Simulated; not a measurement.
# NaZr2SN2Cl: the cost of one run

Program: an electronic-structure code. Level of theory: DFT PBE, scalar-relativistic, plane waves, PAW. These are calculated values, not measurements.

## Step 1: The system as given

It takes space group R3m (No. 160, trigonal). The conventional cell has a = 3.687 Å, b = 3.687 Å, c = 30.318 Å, α = 90.00°, β = 90.00°, γ = 120.00°. Na (site symmetry 3m) is surrounded by 3 S at 2.76 Å and 3 Cl at 2.84 Å. Zr (site symmetry 3m) is surrounded by 4 N at 2.07 to 2.15 Å. Around Zr (site symmetry 3m) lie 4 N at 2.20 to 2.34 Å and 3 S at 2.73 Å. S (site symmetry 3m) is surrounded by 3 Zr at 2.73 Å and 3 Na at 2.76 Å. Around N (site symmetry 3m) lie 4 Zr at 2.07 to 2.20 Å. N (site symmetry 3m) is surrounded by 4 Zr at 2.15 to 2.34 Å. Cl (site symmetry 3m) has 3 Na at 2.84 Å and 3 Zr at 3.01 Å as nearest neighbours.

Structure file:

```cif
data_structure
_symmetry_space_group_name_H-M 'P 1'
_symmetry_Int_Tables_number 1
_cell_length_a 10.3278
_cell_length_b 10.3278
_cell_length_c 10.3278
_cell_angle_alpha 20.562
_cell_angle_beta 20.562
_cell_angle_gamma 20.562
_cell_volume 118.95
loop_
_atom_site_label
_atom_site_type_symbol
_atom_site_fract_x
_atom_site_fract_y
_atom_site_fract_z
_atom_site_occupancy
Na1 Na 0.00448 0.00448 0.00448 1
Zr1 Zr 0.20540 0.20540 0.20540 1
Zr2 Zr 0.78550 0.78550 0.78550 1
S1 S 0.39567 0.39567 0.39567 1
N1 N 0.13723 0.13723 0.13723 1
N2 N 0.86278 0.86278 0.86278 1
Cl1 Cl 0.60894 0.60894 0.60894 1
```

Source of the structure: the Materials Project (structure only).

(A quick probe on a coarse mesh, which set the mesh and smearing, is not shown.)

## Step 3: Full relaxation

The input, input.yaml:

```yaml
crystal:
  lattice:
    - [1.8433009141, 1.064230279, 10.1060784405]
    - [-1.8433009141, 1.064230279, 10.1060784405]
    - [0.0, -2.1284605579, 10.1060784405]
  atoms:
    - { symbol: Na, position: [0.004481, 0.004481, 0.004481] }
    - { symbol: Zr, position: [0.205396, 0.205396, 0.205396] }
    - { symbol: Zr, position: [0.7855, 0.7855, 0.7855] }
    - { symbol: S, position: [0.395674, 0.395674, 0.395674] }
    - { symbol: "N", position: [0.13723, 0.13723, 0.13723] }
    - { symbol: "N", position: [0.862776, 0.862776, 0.862776] }
    - { symbol: Cl, position: [0.608943, 0.608943, 0.608943] }
basis:
  ecutwfc: 420
kpoints:
  mp_grid: { grid: [12, 12, 12] }
hamiltonian:
  xc: pbe
scf:
  occupations: { method: gaussian, width: 0.02 }
output:
  forces: true
  stress: true
  eigenvalues: true
  write_density: true
  write_potential: true
  elf: true
  volumetric_format: npy
relax:
  adjacent_minimum: "off"
  f_tol: 0.005
  max_steps: 80
  cell: { stress_tol: 0.05 }
```

Started as:

```
dft run input.yaml --threads 2 --pin off --max-ram 5120MiB --backend cpu --events-out ev --progress --plain --runs-dir out
```

What time and memory should one allow on 2 threads of Arm Neoverse V2, shared host?

About 4.7 min, with a peak of 0.84 GiB.
